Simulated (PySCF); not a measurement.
# TPSSh/def2-SVP (core potential) run of CdN2H4 (SMILES [NH2][Cd][NH2])

What is the vertical ionisation energy of CdN2H4 at TPSSh/def2-SVP (core potential)? Input form: a Python script.

The calculation is run with PySCF 2.14.0.

## Step 1: The system as given

CdN2H4: 7 atoms, total charge 0, spin state singlet. As SMILES, `[NH2][Cd][NH2]`. Geometry: relaxed at PBE0-D4/def2-TZVP.

Bond lengths: N1–Cd2 2.005 Å, Cd2–N3 2.005 Å, N1–H4 1.013 Å, N1–H5 1.013 Å, N3–H6 1.013 Å, N3–H7 1.013 Å. Angles: N1–Cd2–N3 173.5°, Cd2–N1–H4 113.2°, Cd2–N1–H5 113.2°, Cd2–N3–H6 113.2°, Cd2–N3–H7 113.2°, H4–N1–H5 106.6°, H6–N3–H7 106.6°.

## Step 2: The energy at TPSSh/def2-SVP (core potential)

Contents of geometry.xyz:

```xyz
7

N     -1.855800     0.221000    -0.740100
Cd    -0.034600    -0.022000     0.061400
N      1.679500    -0.333300     1.053000
H     -2.304300    -0.654300    -0.983100
H     -1.849000     0.785600    -1.580900
H      1.875600     0.381200     1.744000
H      2.488700    -0.378100     0.445700
```

Contents of run.py:

```python
from pyscf import gto, dft

mol = gto.M(
    atom='geometry.xyz',
    basis='def2-svp',
    ecp={'Cd': 'def2-svp'},
    max_memory=1860,
    verbose=4,
)

calc0 = dft.RKS(mol, xc='tpssh')
calc0.grids.level = 4
calc0.conv_tol = 1e-10
calc0.kernel()
if not calc0.converged:
    calc0 = calc0.newton().run(calc0.mo_coeff, calc0.mo_occ)

etot = calc0.e_tot
print(f'total energy: {etot:.8f} hartree')
```

Run with:

```sh
$ OMP_NUM_THREADS=1 python run.py
```

The program printed:

```text
PySCF version 2.14.0

[... 78 lines left out ...]
converged SCF energy = -279.469263034244
total energy: -279.46926303 hartree
```

Wall time 13 s (1 thread of Intel Xeon Platinum 8488C (Sapphire Rapids), shared host); peak memory 0.41 GiB.

## Step 3: The doublet cation, same level

Contents of job.py:

```python
from pyscf import gto, dft

mol = gto.M(
    atom='''
N     -3.506954     0.417629    -1.398586
Cd    -0.065385    -0.041574     0.116029
N      3.173795    -0.629846     1.989882
H     -4.354496    -1.236448    -1.857790
H     -3.494104     1.484569    -2.987468
H      3.544370     0.720364     3.295682
H      4.702961    -0.714505     0.842251
''',
    max_memory=1860,
    verbose=4,
    ecp={'Cd': 'def2-svp'},
    unit='bohr',
    charge=1,
    spin=1,
    basis='def2-svp',
)

ks = dft.UKS(mol)
ks.xc = 'tpssh'
ks.grids.level = 4
ks.conv_tol = 1e-10
ks.kernel()
if not ks.converged:
    ks = ks.newton().run(ks.mo_coeff, ks.mo_occ)

etot = ks.e_tot
print(f'total energy: {etot:.8f} hartree')
```

Run with:

```sh
$ OMP_NUM_THREADS=1 python job.py
```

The program printed:

```text
PySCF version 2.14.0

[... 55 lines left out ...]
WARN: HOMO -0.690589883972532 >= LUMO -0.69058988397253
[... 4 lines left out ...]
WARN: beta  nocc = 18  HOMO -0.100778450931915 >= LUMO -0.100402051773793
[... 1 line left out ...]
WARN: HOMO -0.100778450931915 >= LUMO -0.100402051773793
[... 50 lines left out ...]
converged SCF energy = -279.16699554032  <S^2> = 0.77516666  2S+1 = 2.0250103
total energy: -279.16699554 hartree
```

Wall time 25 s (1 thread of Intel Xeon Platinum 8488C (Sapphire Rapids), shared host); peak memory 0.46 GiB.

## Step 4: What came out

Level: TPSSh/def2-SVP (core potential).

| quantity | value |
| --- | --- |
| singlet CdN2H4: total energy | -279.46926 Eh |
| singlet CdN2H4: dipole moment | 1.52 D |
| singlet CdN2H4: HOMO energy | -5.63 eV |
| singlet CdN2H4: LUMO energy | -0.65 eV |
| singlet CdN2H4: HOMO–LUMO gap | 4.98 eV |
| doublet cation: total energy | -279.16700 Eh |
| doublet cation: HOMO energy (highest over α and β) | -11.56 eV |
| doublet cation: LUMO energy (lowest over α and β) | -10.84 eV |
| doublet cation: ⟨S²⟩ | 0.775 |
| vertical ionisation energy (to the doublet cation) | 8.225 eV |

Removing an electron at fixed nuclei costs 8.23 eV (794 kJ/mol). The negative HOMO energy of the first species, 5.63 eV, lies 2.59 eV below that difference. Mulliken charges (doublet cation) run from -0.24 on N1 to +0.74 on Cd2; they depend strongly on the basis.
